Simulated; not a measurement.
# CaTi2O4: relaxation and properties

Aim: for CaTi2O4, relax cell and atoms.

Program: an electronic-structure code. Level of theory: DFT PBE, scalar-relativistic, plane waves, PAW. These are calculated values, not measurements.

**1. The starting structure**

The structure is orthorhombic, space group Cmcm (No. 63). The conventional cell has a = 3.136 Å, b = 9.727 Å, c = 9.976 Å, α = 90.00°, β = 90.00°, γ = 90.00°. Around Ca (site symmetry m2m) lie 6 O at 2.32 to 2.46 Å. Ti (site symmetry m) has 6 O at 1.95 to 2.09 Å as nearest neighbours. Around O (site symmetry 2/m) lie 4 Ti at 2.09 Å. Around O (site symmetry m2m) lie 2 Ti at 1.95 Å and 2 Ca at 2.32 Å. O (site symmetry m) has 3 Ti at 1.96 to 2.09 Å and 2 Ca at 2.46 Å as nearest neighbours.

Structure file:

```cif
data_structure
_symmetry_space_group_name_H-M 'P 1'
_symmetry_Int_Tables_number 1
_cell_length_a 5.1100
_cell_length_b 5.1100
_cell_length_c 9.9760
_cell_angle_alpha 90.000
_cell_angle_beta 90.000
_cell_angle_gamma 144.261
_cell_volume 152.15
loop_
_atom_site_label
_atom_site_type_symbol
_atom_site_fract_x
_atom_site_fract_y
_atom_site_fract_z
_atom_site_occupancy
Ca1 Ca 0.38400 0.61600 0.75000 1
Ca2 Ca 0.61600 0.38400 0.25000 1
Ti1 Ti 0.12600 0.87400 0.93500 1
Ti2 Ti 0.87400 0.12600 0.06500 1
Ti3 Ti 0.12600 0.87400 0.56500 1
Ti4 Ti 0.87400 0.12600 0.43500 1
O1 O 0.50000 0.50000 0.00000 1
O2 O 0.50000 0.50000 0.50000 1
O3 O 0.06000 0.94000 0.75000 1
O4 O 0.94000 0.06000 0.25000 1
O5 O 0.23600 0.76400 0.10000 1
O6 O 0.76400 0.23600 0.90000 1
O7 O 0.23600 0.76400 0.40000 1
O8 O 0.76400 0.23600 0.60000 1
```

Source of the structure: the Crystallography Open Database.

(A quick probe on a coarse mesh, which set the mesh and smearing, is not shown.)

**3. Coarse relaxation**

input.yaml

```yaml
crystal:
  lattice:
    - [1.568, -4.8635, 0.0]
    - [1.568, 4.8635, 0.0]
    - [0.0, 0.0, 9.976]
  atoms:
    - { symbol: Ca, position: [0.384, 0.616, 0.75] }
    - { symbol: Ca, position: [0.616, 0.384, 0.25] }
    - { symbol: Ti, position: [0.126, 0.874, 0.935] }
    - { symbol: Ti, position: [0.874, 0.126, 0.065] }
    - { symbol: Ti, position: [0.126, 0.874, 0.565] }
    - { symbol: Ti, position: [0.874, 0.126, 0.435] }
    - { symbol: O, position: [0.5, 0.5, 0.0] }
    - { symbol: O, position: [0.5, 0.5, 0.5] }
    - { symbol: O, position: [0.06, 0.94, 0.75] }
    - { symbol: O, position: [0.94, 0.06, 0.25] }
    - { symbol: O, position: [0.236, 0.764, 0.1] }
    - { symbol: O, position: [0.764, 0.236, 0.9] }
    - { symbol: O, position: [0.236, 0.764, 0.4] }
    - { symbol: O, position: [0.764, 0.236, 0.6] }
basis:
  ecutwfc: 420
kpoints:
  mp_grid: { grid: [6, 6, 2] }
hamiltonian:
  xc: pbe
scf:
  occupations: { method: gaussian, width: 0.1 }
output:
  forces: true
  stress: true
  eigenvalues: true
relax:
  adjacent_minimum: "off"
  f_tol: 0.05
  max_steps: 80
  cell: { stress_tol: 0.5 }
```

The run is started by

```
> dft run input.yaml --threads 4 --pin off --max-ram 10240MiB --backend cpu --events-out ev --progress --plain --runs-dir out
```

Further runs follow: the relaxation.

Before running it: what results should come out? Wanted: relaxed cell; volume; formation energy.

The runs gave:

| quantity | value |
| --- | --- |
| relaxed cell (conventional) | a = 3.073 Å, b = 9.806 Å, c = 10.122 Å, α = 90.00°, β = 90.00°, γ = 90.00° |
| space group (0.01 Å) | Cmcm (No. 63) |
| volume | 10.89 Å³/atom |
| formation energy (elements from runs with the same settings, not shown) | -2.95 eV/atom |

What this shows: The volume hardly moved (+0.2 %). Spin polarisation is off in the runs that give these values; a magnetic solution could lie lower.

Wall times with 14 atoms in the input: PBE single point, 5.7 s; PBE cell relaxation (2 runs), 42 s to 2.6 min each. They ran on 4 threads of Arm Neoverse V1. Each time covers all that its run computed. The hosts were shared with other jobs. The program was a development build.
